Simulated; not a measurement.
# SrGe2Mo2: one candidate of a structure search

The task: take a trial cell of SrGe2Mo2 to zero force and stress.

Program: an electronic-structure code. Level of theory: DFT PBE, scalar-relativistic, plane waves, PAW. These are calculated values, not measurements.

**1. Starting point**

It takes space group P4/mmm (No. 123, tetragonal). Conventional cell: a = 3.854 Å, b = 3.854 Å, c = 7.337 Å, α = 90.00°, β = 90.00°, γ = 90.00°. Around Sr (site symmetry 4/mmm) lie 2 Mo at 2.54 Å. Ge (site symmetry 4mm) has 4 Mo at 2.74 Å and 1 Ge at 2.87 Å in its first shell of neighbours. Around Mo (site symmetry 4mm) lie 1 Mo at 2.25 Å and 1 Sr at 2.54 Å and 4 Ge at 2.74 Å.

Coordinates:

```
Sr Ge Mo
1.0
     3.85370    0.00000    0.00000
     0.00000    3.85370    0.00000
     0.00000    0.00000    7.33693
Sr Ge Mo
1 2 2
Direct
  0.00000 0.00000 0.00000
  0.50000 0.50000 0.30474
  0.50000 0.50000 0.69526
  0.00000 0.00000 0.65318
  0.00000 0.00000 0.34682
```

A structure generator made this guess: random cell by space group and Wyckoff sites (P4/mmm, No. 123). The dimensions are guesses.

**2. A first look at the guess**

input.yaml

```yaml
crystal:
  lattice:
    - [3.8537035, 0.0, 0.0]
    - [0.0, 3.8537035, 0.0]
    - [0.0, 0.0, 7.33692695]
  atoms:
    - { symbol: Sr, position: [0.0, 0.0, 0.0] }
    - { symbol: Ge, position: [0.5, 0.5, 0.30473615] }
    - { symbol: Ge, position: [0.5, 0.5, 0.69526385] }
    - { symbol: Mo, position: [0.0, 0.0, 0.65317968] }
    - { symbol: Mo, position: [0.0, 0.0, 0.34682032] }
basis:
  ecutwfc: 420
kpoints:
  mp_grid: { grid: [4, 4, 4] }
hamiltonian:
  xc: pbe
scf:
  occupations: { method: gaussian, width: 0.1 }
  lower_state_search: "off"
output:
  forces: true
  stress: true
  eigenvalues: true
```

Run with:

```console
dft run input.yaml --threads 1 --pin off --max-ram 2560MiB --backend cpu --events-out ev --progress --plain --runs-dir out
```

What it wrote, cut to the lines that bear on the results:

```text
[...]
SCF converged after 8 iterations
Free energy (F): -22042.834014 eV
[...]
E sigma→0 (E₀):  -22042.818962 eV
Entropy (-TS):   -0.030104 eV (-6.021 meV/atom)
Fermi energy:    12.499740 eV
[...]
--- Forces (eV/Å), atoms counted from 1 ---
  atom   1  Sr     0.00000000     0.00000000     0.00000000
  atom   2  Ge     0.00000000     0.00000000    -0.60410476
  atom   3  Ge     0.00000000     0.00000000     0.60410476
  atom   4  Mo     0.00000000     0.00000000    -2.47368370
  atom   5  Mo     0.00000000     0.00000000     2.47368370
[...]
--- Stress (GPa, compression-positive) ---
      -10.511910       0.000000       0.000000
        0.000000     -10.511910       0.000000
        0.000000       0.000000      20.547059
  P = ⅓ Tr σ = -0.1589 GPa (-1.589 kbar)
--- Band table (eV; the first three rows and the last of 18) ---
[...]
```

It took 2.3 s on 1 thread of Intel Xeon 6975P-C (Granite Rapids), shared host; peak memory 0.46 GiB.

From the probe: pressure -0.2 GPa, largest force 2.47 eV/Å, gap on this mesh none (metal). A guess like this is first relaxed loosely on the coarse mesh.

**3. Rough relaxation on the coarse mesh**

input.yaml: that of step 2 with these lines changed.

```diff
@@ -24 +24,6 @@
   eigenvalues: true
+relax:
+  adjacent_minimum: "off"
+  f_tol: 0.04
+  max_steps: 70
+  cell: { stress_tol: 0.4 }
```

Run with:

```console
dft run input.yaml --threads 1 --pin off --max-ram 2560MiB --backend cpu --events-out ev --progress --plain --runs-dir out
```

What it wrote:

```text
Warning: RAYON_NUM_THREADS=1 ignored (pool sized by the plan → 1); use --threads N
Engine: dft, x86_64-unknown-linux-gnu
Pseudopotentials: kind: paw
Pseudopotential: Sr, paw, valence charge 10, recommended cutoff 420 eV (normal), Sr.paw
Pseudopotential: Ge, paw, valence charge 14, recommended cutoff 420 eV (normal), Ge.paw
Pseudopotential: Mo, paw, valence charge 14, recommended cutoff 420 eV (normal), Mo.paw
Functional definition: PBE
  parameter kappa = 0.804
  parameter beta = 0.06672455060314922
  exchange = pbe_x(kappa = kappa, mu = beta*pi^2/3)
  correlation = pbe_c(beta = beta)
Crystal: 5 atoms, lattice volume = 108.961 Å³
Basis set: ecut = 420 eV, 2153 PW (Γ), exchange–correlation on 54×54×100 points (8 copies of the dense FFT grid, shifted against one another)
Bands: 40, of which v1, the nominal top of the filled ones, is band 33 counted from 1 (32 counted from 0)
Symmetry: 16 space group operations
Space group: P4/mmm (ITA 123), of the structure as read, at distance tolerance 4.8e-5 Å
k-points: 18 of 64
Non-local potential: Sr, projectors of the file, l = 0: 3, l = 1: 2, l = 2: 2
Non-local potential: Ge, projectors of the file, l = 0: 2, l = 1: 2, l = 2: 3, l = 3: 1
Non-local potential: Mo, projectors of the file, l = 0: 3, l = 1: 2, l = 2: 2, l = 3: 1
PAW form: soft (Blöchl's): semilocal exchange-correlation on the pseudo side does not see the compensation charge
PAW one-centre angular grid: Sr, 110 points (default); XC on 64 Gauss nodes
PAW one-centre angular grid: Ge, 590 points (default); XC on 64 Gauss nodes
PAW one-centre angular grid: Mo, 590 points (default); XC on 64 Gauss nodes
Initial density: superposition of atomic densities (neutral atoms: chi_scale 0, normalization atom), corrected by the library's trained network
Initial wavefunctions: pseudopotential atomic-orbital guess
Functional: x = pbe(κ = 0.804, μ = 0.2195149727645171), c = pbe(β = 0.06672455060314922)
SCF iter   1: F=—  HF=-22042.835679 eV  |F-HF|=—  |Δ(HF+E_count)|=         —  Δρ=5.62e-3  dr2=3.72e-2  ethr=1.77e-3  ⟨swp⟩=7.3  Hψ=3064  notcnv=0
preconditioner: auto → Kerker (q_TF=auto, 2.510 Å⁻¹)  [metal: Δε(μ)=0.088 eV  Ē_g=15.537 eV  σ=0.100 eV  W_gap=0.46  n_scr=36 (ndim 8)  ℏωp=24.6 eV  f_vac=0.000  D(μ)=6.20/eV (n_scr^D=54)]
SCF iter   2: F=—  HF=-22042.835985 eV  |F-HF|=—  |Δ(HF+E_count)|=   3.06e-4  Δρ=3.35e-3  dr2=1.76e-2  ethr=5.63e-5  ⟨swp⟩=1.8  Hψ=946  notcnv=0
SCF iter   3: F=—  HF=-22042.834176 eV  |F-HF|=—  |Δ(HF+E_count)|=   1.81e-3  Δρ=6.06e-4  dr2=6.49e-4  ethr=2.67e-5  ⟨swp⟩=2.0  Hψ=820  notcnv=0
SCF iter   4: F=—  HF=-22042.834065 eV  |F-HF|=—  |Δ(HF+E_count)|=   1.10e-4  Δρ=2.98e-4  dr2=1.32e-4  ethr=9.84e-7  ⟨swp⟩=2.0  Hψ=1134  notcnv=0
SCF iter   5: F=—  HF=-22042.834047 eV  |F-HF|=—  |Δ(HF+E_count)|=   1.84e-5  Δρ=1.36e-4  dr2=3.32e-5  ethr=1.99e-7  ⟨swp⟩=2.0  Hψ=1092  notcnv=0
SCF iter   6: F=—  HF=-22042.834013 eV  |F-HF|=—  |Δ(HF+E_count)|=   3.39e-5  Δρ=4.80e-5  dr2=3.38e-6  ethr=5.03e-8  ⟨swp⟩=2.0  Hψ=1120  notcnv=0
SCF iter   7: F=—  HF=-22042.834014 eV  |F-HF|=—  |Δ(HF+E_count)|=   7.04e-7  Δρ=1.41e-5  dr2=3.58e-7  ethr=5.12e-9  ⟨swp⟩=2.1  Hψ=900  notcnv=0
SCF iter   8: F=-22042.834014 eV  HF=-22042.834014 eV  |F-HF|=1.54e-8  |Δ(HF+E_count)|=   8.37e-8  Δρ=3.34e-6  dr2=3.21e-8  ethr=1.52e-10  ⟨swp⟩=8.3  Hψ=3070  notcnv=0
SCF 1 converged in 8 iterations: F = -22042.834014 eV  dr2 = 3.21e-8
relax step   1: F+E_penalty+E_count = -22042.83401384 eV  Δ(F+E_penalty+E_count) = +0.000e0 eV  max|allowed force component| = 2.474e0 eV/Å  Δτ_max = 0.0000 Å  P = -0.159 GPa  Ω = 108.961 Å³  (8 SCF iters, dr2 threshold 1.00e-7 eV, accepted)
Crystal: 5 atoms, lattice volume = 107.865 Å³
Basis set: ecut = 420 eV, 2105 PW (Γ), exchange–correlation on 54×54×100 points (8 copies of the dense FFT grid, shifted against one another)
Initial density: handed on by an earlier stage of this run
Initial wavefunctions: those handed on with the density
iter 1 solved again at ethr=4.61e-4 eV; its pass at ethr=3.10e-3 eV (dr2=3.04e-1 eV) is discarded
SCF iter   1: F=—  HF=-22044.192168 eV  |F-HF|=—  |Δ(HF+E_count)|=         —  Δρ=1.12e-2  dr2=3.05e-1  ethr=4.61e-4  ⟨swp⟩=1.0  Hψ=3994  notcnv=0
preconditioner: auto → Kerker (q_TF=auto, 2.514 Å⁻¹)  [metal: Δε(μ)=0.068 eV  Ē_g=15.637 eV  σ=0.100 eV  W_gap=0.34  n_scr=38 (ndim 8)  ℏωp=24.8 eV  f_vac=0.000  D(μ)=2.35/eV (n_scr^D=16)]
SCF iter   2: F=—  HF=-22044.160346 eV  |F-HF|=—  |Δ(HF+E_count)|=   3.18e-2  Δρ=6.56e-3  dr2=1.09e-1  ethr=4.61e-4  ⟨swp⟩=1.1  Hψ=722  notcnv=0
preconditioner: auto → Resta (q_TF=auto, 2.514 Å⁻¹)  ε∞=3.5  [insulator: Δε(μ)=0.101 eV  Ē_g=15.611 eV  σ=0.100 eV  W_gap=0.52  n_scr=38 (ndim 8)  ℏωp=24.8 eV  f_vac=0.000  D(μ)=2.31/eV (n_scr^D=16)  ε∞_Penn≈3.5]
SCF iter   3: F=—  HF=-22044.139322 eV  |F-HF|=—  |Δ(HF+E_count)|=   2.10e-2  Δρ=1.03e-3  dr2=2.64e-3  ethr=1.66e-4  ⟨swp⟩=2.0  Hψ=804  notcnv=0
SCF iter   4: F=—  HF=-22044.139156 eV  |F-HF|=—  |Δ(HF+E_count)|=   1.65e-4  Δρ=4.65e-4  dr2=1.94e-4  ethr=4.00e-6  ⟨swp⟩=2.0  Hψ=1336  notcnv=0  defer=1
SCF iter   5: F=—  HF=-22044.139035 eV  |F-HF|=—  |Δ(HF+E_count)|=   1.22e-4  Δρ=2.04e-4  dr2=3.66e-5  ethr=2.93e-7  ⟨swp⟩=2.0  Hψ=1140  notcnv=0  defer=1
SCF iter   6: F=—  HF=-22044.139038 eV  |F-HF|=—  |Δ(HF+E_count)|=   3.65e-6  Δρ=4.38e-5  dr2=4.03e-6  ethr=5.54e-8  ⟨swp⟩=2.0  Hψ=1238  notcnv=0  defer=1
SCF iter   7: F=-22044.139038 eV  HF=-22044.139038 eV  |F-HF|=2.95e-8  |Δ(HF+E_count)|=   3.73e-8  Δρ=1.63e-5  dr2=2.21e-7  ethr=7.58e-10  ⟨swp⟩=8.6  Hψ=3306  notcnv=0
SCF 2 converged in 7 iterations: F = -22044.139038 eV  dr2 = 2.21e-7
relax step   2: F+E_penalty+E_count = -22044.13903834 eV  Δ(F+E_penalty+E_count) = -1.305e0 eV  max|allowed force component| = 8.388e-1 eV/Å  Δτ_max = 0.0796 Å  P = +0.413 GPa  Ω = 107.865 Å³  energy of the carried Pulay correction = +1.637e-4 eV  (7 SCF iters, dr2 threshold 5.00e-7 eV, accepted)
Crystal: 5 atoms, lattice volume = 106.082 Å³
Basis set: ecut = 420 eV, 2051 PW (Γ), exchange–correlation on 54×54×100 points (8 copies of the dense FFT grid, shifted against one another)
iter 1 solved again at ethr=8.59e-4 eV; its pass at ethr=3.10e-3 eV (dr2=5.67e-1 eV) is discarded
SCF iter   1: F=—  HF=-22045.144950 eV  |F-HF|=—  |Δ(HF+E_count)|=         —  Δρ=1.37e-2  dr2=5.69e-1  ethr=8.59e-4  ⟨swp⟩=1.0  Hψ=4031  notcnv=0
preconditioner: auto → Kerker (q_TF=auto, 2.521 Å⁻¹)  [metal: Δε(μ)=0.037 eV  Ē_g=15.701 eV  σ=0.100 eV  W_gap=0.20  n_scr=30 (ndim 8)  ℏωp=25.0 eV  f_vac=0.000  D(μ)=3.81/eV (n_scr^D=30)]
SCF iter   2: F=—  HF=-22045.100857 eV  |F-HF|=—  |Δ(HF+E_count)|=   4.41e-2  Δρ=7.59e-3  dr2=1.97e-1  ethr=8.59e-4  ⟨swp⟩=1.2  Hψ=724  notcnv=0
SCF iter   3: F=—  HF=-22045.076017 eV  |F-HF|=—  |Δ(HF+E_count)|=   2.48e-2  Δρ=1.37e-3  dr2=7.02e-3  ethr=2.99e-4  ⟨swp⟩=2.2  Hψ=891  notcnv=0
SCF iter   4: F=—  HF=-22045.075133 eV  |F-HF|=—  |Δ(HF+E_count)|=   8.84e-4  Δρ=7.85e-4  dr2=1.05e-3  ethr=1.06e-5  ⟨swp⟩=2.0  Hψ=1243  notcnv=0  defer=1
SCF iter   5: F=—  HF=-22045.074566 eV  |F-HF|=—  |Δ(HF+E_count)|=   5.66e-4  Δρ=3.28e-4  dr2=2.42e-4  ethr=1.59e-6  ⟨swp⟩=2.0  Hψ=1126  notcnv=0  defer=1
SCF iter   6: F=—  HF=-22045.074551 eV  |F-HF|=—  |Δ(HF+E_count)|=   1.51e-5  Δρ=8.01e-5  dr2=2.07e-5  ethr=3.66e-7  ⟨swp⟩=2.0  Hψ=853  notcnv=0  defer=1
SCF iter   7: F=—  HF=-22045.074550 eV  |F-HF|=—  |Δ(HF+E_count)|=   1.07e-6  Δρ=2.08e-5  dr2=1.17e-6  ethr=3.13e-8  ⟨swp⟩=2.0  Hψ=877  notcnv=0  defer=1
SCF iter   8: F=-22045.074550 eV  HF=-22045.074550 eV  |F-HF|=3.59e-8  |Δ(HF+E_count)|=   9.40e-8  Δρ=6.15e-6  dr2=7.48e-8  ethr=7.58e-10  ⟨swp⟩=9.1  Hψ=3189  notcnv=0
SCF 3 converged in 8 iterations: F = -22045.074550 eV  dr2 = 7.48e-8
relax step   3: F+E_penalty+E_count = -22045.07454984 eV  Δ(F+E_penalty+E_count) = -9.355e-1 eV  max|allowed force component| = 3.782e-1 eV/Å  Δτ_max = 0.1517 Å  P = +0.923 GPa  Ω = 106.082 Å³  energy of the carried Pulay correction = +4.339e-4 eV  (8 SCF iters, dr2 threshold 5.00e-7 eV, accepted)
[... from here on, the SCF cycles and remarks between the steps are left out ...]
relax step   4: F+E_penalty+E_count = -22045.56604450 eV  Δ(F+E_penalty+E_count) = -4.915e-1 eV  max|allowed force component| = 8.689e-2 eV/Å  Δτ_max = 0.0965 Å  P = +0.016 GPa  Ω = 105.261 Å³  energy of the carried Pulay correction = +5.597e-4 eV  (7 SCF iters, dr2 threshold 5.00e-7 eV, accepted)
relax step   5: F+E_penalty+E_count = -22045.75180210 eV  Δ(F+E_penalty+E_count) = -1.858e-1 eV  max|allowed force component| = 4.047e-2 eV/Å  Δτ_max = 0.0396 Å  P = +1.653 GPa  Ω = 102.871 Å³  energy of the carried Pulay correction = +9.317e-4 eV  (8 SCF iters, dr2 threshold 5.00e-7 eV, accepted)
relax step   6: F+E_penalty+E_count = -22045.76679138 eV  Δ(F+E_penalty+E_count) = -1.499e-2 eV  max|allowed force component| = 1.314e-1 eV/Å  Δτ_max = 0.0141 Å  P = -1.014 GPa  Ω = 105.485 Å³  energy of the carried Pulay correction = +5.252e-4 eV  (7 SCF iters, dr2 threshold 5.00e-7 eV, accepted)
relax step   7: F+E_penalty+E_count = -22045.77014446 eV  Δ(F+E_penalty+E_count) = -3.353e-3 eV  max|allowed force component| = 9.933e-2 eV/Å  Δτ_max = 0.0057 Å  P = +0.018 GPa  Ω = 104.489 Å³  energy of the carried Pulay correction = +6.790e-4 eV  (7 SCF iters, dr2 threshold 5.00e-7 eV, accepted)
relax step   8: F+E_penalty+E_count = -22045.77042098 eV  Δ(F+E_penalty+E_count) = -2.765e-4 eV  max|allowed force component| = 7.456e-3 eV/Å  Δτ_max = 0.0022 Å  P = -0.001 GPa  Ω = 104.438 Å³  energy of the carried Pulay correction = +6.868e-4 eV  (6 SCF iters, dr2 threshold 5.00e-7 eV, accepted)
relax step   9: F+E_penalty+E_count = -22045.82549158 eV  Δ(F+E_penalty+E_count) = -5.507e-2 eV  max|allowed force component| = 1.117e-2 eV/Å  Δτ_max = 0.0000 Å  P = +0.816 GPa  Ω = 104.438 Å³  stress off target by 2.31e0 GPa  SCF on the basis re-selected at this cell (its energy is not comparable with the rows above)  (7 SCF iters)
relax step  10: F+E_penalty+E_count = -22045.83985270 eV  Δ(F+E_penalty+E_count) = -1.436e-2 eV  max|allowed force component| = 5.648e-2 eV/Å  Δτ_max = 0.0124 Å  P = -0.002 GPa  Ω = 105.381 Å³  energy of the carried Pulay correction = -1.490e-4 eV  (6 SCF iters, dr2 threshold 5.00e-7 eV, accepted)
relax step  11: F+E_penalty+E_count = -22045.84085745 eV  Δ(F+E_penalty+E_count) = -1.005e-3 eV  max|allowed force component| = 1.924e-2 eV/Å  Δτ_max = 0.0057 Å  P = -0.008 GPa  Ω = 105.429 Å³  energy of the carried Pulay correction = -1.555e-4 eV  (6 SCF iters, dr2 threshold 5.00e-7 eV, accepted)
Basis set: ecut = 420 eV, 2067 PW (Γ), exchange–correlation on 48×48×128 points (8 copies of the dense FFT grid, shifted against one another)
iter 1 solved again at ethr=4.84e-6 eV; its pass at ethr=3.10e-3 eV (dr2=3.20e-3 eV) is discarded
SCF iter   1: F=—  HF=-22045.838473 eV  |F-HF|=—  |Δ(HF+E_count)|=         —  Δρ=5.69e-4  dr2=8.42e-6  ethr=4.84e-6  ⟨swp⟩=3.0  Hψ=4687  notcnv=0
eigensolver tolerance schedule: the retry pair's looser diagonalisation over-reported the residual by 378.72 of it (diagonalisation noise at 1.45 of the residual, at the tolerance the schedule requests for it); recorded, not acted on — ethr = c·dr2/N_el stays at c = 1.0e-1
preconditioner: auto → Kerker (q_TF=auto, 2.523 Å⁻¹)  [metal: Δε(μ)=0.122 eV  Ē_g=15.669 eV  σ=0.100 eV  W_gap=0.49  n_scr=26 (ndim 8)  ℏωp=25.1 eV  f_vac=0.000  D(μ)=1.64/eV (n_scr^D=4)]
SCF iter   2: F=—  HF=-22045.840416 eV  |F-HF|=—  |Δ(HF+E_count)|=   1.94e-3  Δρ=2.88e-4  dr2=1.89e-6  ethr=1.28e-8  ⟨swp⟩=2.2  Hψ=1303  notcnv=0
SCF iter   3: F=—  HF=-22045.841052 eV  |F-HF|=—  |Δ(HF+E_count)|=   6.35e-4  Δρ=2.29e-5  dr2=3.56e-8  ethr=2.86e-9  ⟨swp⟩=2.0  Hψ=852  notcnv=0
SCF iter   4: F=—  HF=-22045.841056 eV  |F-HF|=—  |Δ(HF+E_count)|=   3.93e-6  Δρ=1.81e-6  dr2=8.85e-9  ethr=5.40e-11  ⟨swp⟩=2.1  Hψ=1120  notcnv=0
SCF iter   5: F=—  HF=-22045.841056 eV  |F-HF|=—  |Δ(HF+E_count)|=  6.55e-10  Δρ=8.55e-7  dr2=3.32e-9  ethr=1.34e-11  ⟨swp⟩=2.0  Hψ=1097  notcnv=0
SCF iter   6: F=-22045.841056 eV  HF=-22045.841056 eV  |F-HF|=5.89e-10  |Δ(HF+E_count)|=  2.91e-10  Δρ=3.85e-7  dr2=7.91e-10  ethr=4.85e-12  ⟨swp⟩=4.8  Hψ=2413  notcnv=0
SCF 12 converged in 6 iterations: F = -22045.841056 eV  dr2 = 7.91e-10
relax step  12: F+E_penalty+E_count = -22045.84105571 eV  Δ(F+E_penalty+E_count) = -1.983e-4 eV  max|allowed force component| = 1.925e-2 eV/Å  Δτ_max = 0.0000 Å  P = -0.007 GPa  Ω = 105.429 Å³  stress off target by 3.73e-1 GPa  SCF on the basis re-selected at this cell (its energy is not comparable with the rows above)  (6 SCF iters)
basis re-selected at this cell: Δ(F+E_penalty+E_count) = -1.983e-4 eV, ΔP = +0.001 GPa vs the last step (what re-selecting the basis moved, of the pressure what is left beyond the Pulay correction that the steps carried, after the strain that the cell walked since its last selection, with what the two solves' SCF thresholds leave and, on support functions, any second-order correction that the steps lacked; it is no measure of the basis error at this ecutwfc). The dense FFT grid was sized anew with the basis: this SCF ran on 24×24×64 points, the steps before it on 24×24×60, so part of this shift can come from that change (see relax.cell in the input reference). This SCF's stress stands 3.73e-1 GPa from its target on what of the cell is left free (relax.cell.stress_tol is 4.00e-1 GPa) and its largest allowed force component is 1.93e-2 eV/Å (relax.f_tol is 4.00e-2 eV/Å): within both
SCF converged after 6 iterations
Free energy (F): -22045.841056 eV
Harris-Foulkes:  -22045.841056 eV  (|F-HF|=5.89e-10)
Internal energy: -22045.832863 eV  (E = F + TS)
E sigma→0 (E₀):  -22045.836960 eV
Entropy (-TS):   -0.008192 eV (-1.638 meV/atom)
Fermi energy:    12.739737 eV
--- Per-component energies (eV) ---
  E_band       = -554.484863
  E_kinetic    = 1353.893068
  E_local      = -8307.867973  (includes V_loc(G=0)·N_el)
  E_nonlocal   = 1328.912625
  E_hartree    = 3388.024212
  E_xc         = -691.310656
  E_vxc        = -749.196636  (∫ρ·V_xc dr)
  E_paw        = -13138.376003  (= ΣΔE_a)
  E_vpaw       = -956.276785  (= ΣTr[D̂ρ^β])
  E_aug_tail   = 0.000718  (compensation charges beyond the density's cutoff)
  E_ewald      = -5979.108853
  E_smearing   = -0.008192  (= −TS)
  E_closure    = -0.000000  (closes the sum)
  Σ components = -22045.841056   (vs F -22045.841056, Δ=0.00e0)
--- Forces (eV/Å), atoms counted from 1 ---
  atom   1  Sr     0.00000000     0.00000000     0.00000000
  atom   2  Ge     0.00000000     0.00000000     0.01925471
  atom   3  Ge    -0.00000000     0.00000000    -0.01925471
  atom   4  Mo     0.00000000     0.00000000     0.00444489
  atom   5  Mo    -0.00000000     0.00000000    -0.00444489
  max |Σ_I F_I| component: 4.34e-18 eV/Å
--- Stress (GPa, compression-positive) ---
        0.175747      -0.000000       0.000000
       -0.000000       0.175747       0.000000
        0.000000       0.000000      -0.373293
  P = ⅓ Tr σ = -0.0073 GPa (-0.073 kbar)
--- Band table (eV; the first three rows and the last of 18) ---
  k-point 0: bands = ["-48.3562", "-47.8575", "-23.5524", "-23.1136", "-22.3162", "-22.3162", "-21.9734", "-21.9734", "-21.1065", "-11.1974", "-11.1973", "-11.1960", "-11.1960", "-11.1222", "-11.1222", "-11.1216", "-11.1216", "-11.1078", "-11.1059", "-5.2073", "-4.7835", "-4.7835", "2.6597", "3.2928", "7.8285", "10.0660", "10.3699", "10.6618", "10.6618", "10.7291", "11.2882", "12.7926", "12.9071", "12.9071", "12.9711", "13.7687", "13.8178", "15.7661", "15.7661", "16.5286"]
  k-point 1: bands = ["-48.3562", "-47.8575", "-23.5517", "-23.1145", "-22.3162", "-22.3162", "-21.9734", "-21.9734", "-21.1062", "-11.1974", "-11.1973", "-11.1960", "-11.1960", "-11.1221", "-11.1221", "-11.1217", "-11.1217", "-11.1077", "-11.1060", "-5.2084", "-4.7835", "-4.7835", "2.7404", "3.1867", "8.0840", "9.7211", "10.0687", "10.6467", "10.6467", "11.1163", "11.2799", "12.7470", "12.9712", "12.9849", "12.9849", "13.7685", "13.8323", "15.5306", "15.5306", "16.2609"]
  k-point 2: bands = ["-48.3562", "-47.8575", "-23.5509", "-23.1155", "-22.3162", "-22.3162", "-21.9734", "-21.9734", "-21.1058", "-11.1974", "-11.1973", "-11.1960", "-11.1960", "-11.1219", "-11.1219", "-11.1219", "-11.1219", "-11.1075", "-11.1062", "-5.2094", "-4.7834", "-4.7834", "2.9228", "2.9798", "8.5861", "9.0241", "10.0714", "10.6320", "10.6320", "11.2716", "11.3492", "12.6240", "12.9713", "13.0691", "13.0691", "13.7684", "13.8469", "15.3274", "15.3274", "16.4616"]
  k-point 17: bands = ["-48.3405", "-47.8432", "-23.5241", "-22.9529", "-22.4317", "-22.4317", "-22.0753", "-22.0753", "-21.0866", "-11.2068", "-11.2042", "-11.1459", "-11.1459", "-11.1289", "-11.1289", "-11.1286", "-11.1286", "-11.0911", "-11.0906", "-5.5059", "-5.5059", "-4.9389", "5.1176", "5.3752", "8.5336", "8.5336", "9.5607", "9.5607", "10.5441", "10.5491", "11.1552", "11.4836", "11.4836", "13.5154", "14.1610", "14.8910", "15.2109", "15.3892", "15.3892", "16.5478"]
--- Relaxed structure (10 steps of the walk, 10 accepted, 2 SCFs on fresh bases) ---
  F+E_penalty+E_count = -22045.84105571 eV   max|allowed force component| = 1.925e-2 eV/Å   (the final SCF, on the basis selected at the relaxed cell)
  cell:  # Å, volume = 105.4294 Å³
    - [3.3936600183437142, 1.2455636081555093e-33, 0.0]
    - [-1.8622754141428376e-33, 3.3936600183437142, 0.0]
    - [0.0, 0.0, 9.1542986959807]
  atoms:
    - { symbol: Sr, position: [1.9299356521399854e-34, -2.705736206621505e-35, -1.1821866891947228e-20] }
    - { symbol: Ge, position: [0.49999999999999994, 0.49999999999999994, 0.2605007466211717] }
    - { symbol: Ge, position: [0.49999999999999994, 0.49999999999999994, 0.7394992533788282] }
    - { symbol: Mo, position: [-1.6952823389827669e-34, -2.5495609566000614e-35, 0.6202260200563592] }
    - { symbol: Mo, position: [-1.703091101483839e-34, 2.3699594190754018e-35, 0.3797739799436406] }
```

Run time: 33 s. Hardware: 1 thread of Intel Xeon 6975P-C (Granite Rapids), shared host; peak memory 0.48 GiB.

The steps of the relaxation:

| step | E - E(step 1) (eV/cell) | largest force component (eV/Å) | pressure (GPa) | volume (Å³) |
| --- | --- | --- | --- | --- |
| 1 | 0.0000 | 2.4737 | -0.16 | 108.96 |
| 2 | -1.3050 | 0.8388 | 0.41 | 107.87 |
| 3 | -2.2405 | 0.3782 | 0.92 | 106.08 |
| 4 | -2.7320 | 0.0869 | 0.02 | 105.26 |
| 5 | -2.9178 | 0.0405 | 1.65 | 102.87 |
| 6 | -2.9328 | 0.1314 | -1.01 | 105.49 |
| 7 | -2.9361 | 0.0993 | 0.02 | 104.49 |
| 8 | -2.9364 | 0.0075 | 0.00 | 104.44 |
| 9 | -2.9915 | 0.0112 | 0.82 | 104.44 |
| 10 | -3.0058 | 0.0565 | 0.00 | 105.38 |
| 11 | -3.0068 | 0.0192 | -0.01 | 105.43 |
| 12 | -3.0070 | 0.0193 | -0.01 | 105.43 |

Step 1 is the start. Steps 9, 12 each repeat the geometry before them on a plane-wave basis chosen anew, so the energy can jump there without any move.

|  | before | after | change |
| --- | --- | --- | --- |
| a (Å) | 3.854 | 3.394 | -11.9 % |
| b (Å) | 3.854 | 3.394 | -11.9 % |
| c (Å) | 7.337 | 9.154 | +24.8 % |
| volume (Å³/atom) | 21.79 | 21.09 | -3.2 % |
| shortest distance (Å) | 2.248 | 2.201 | -2.1 % |
| space group (0.01 Å) | P4/mmm | P4/mmm | same |

The run keeps the 16 symmetry operations of the start, so it could not have lowered the symmetry.

(Continued in part 2 of 2.)
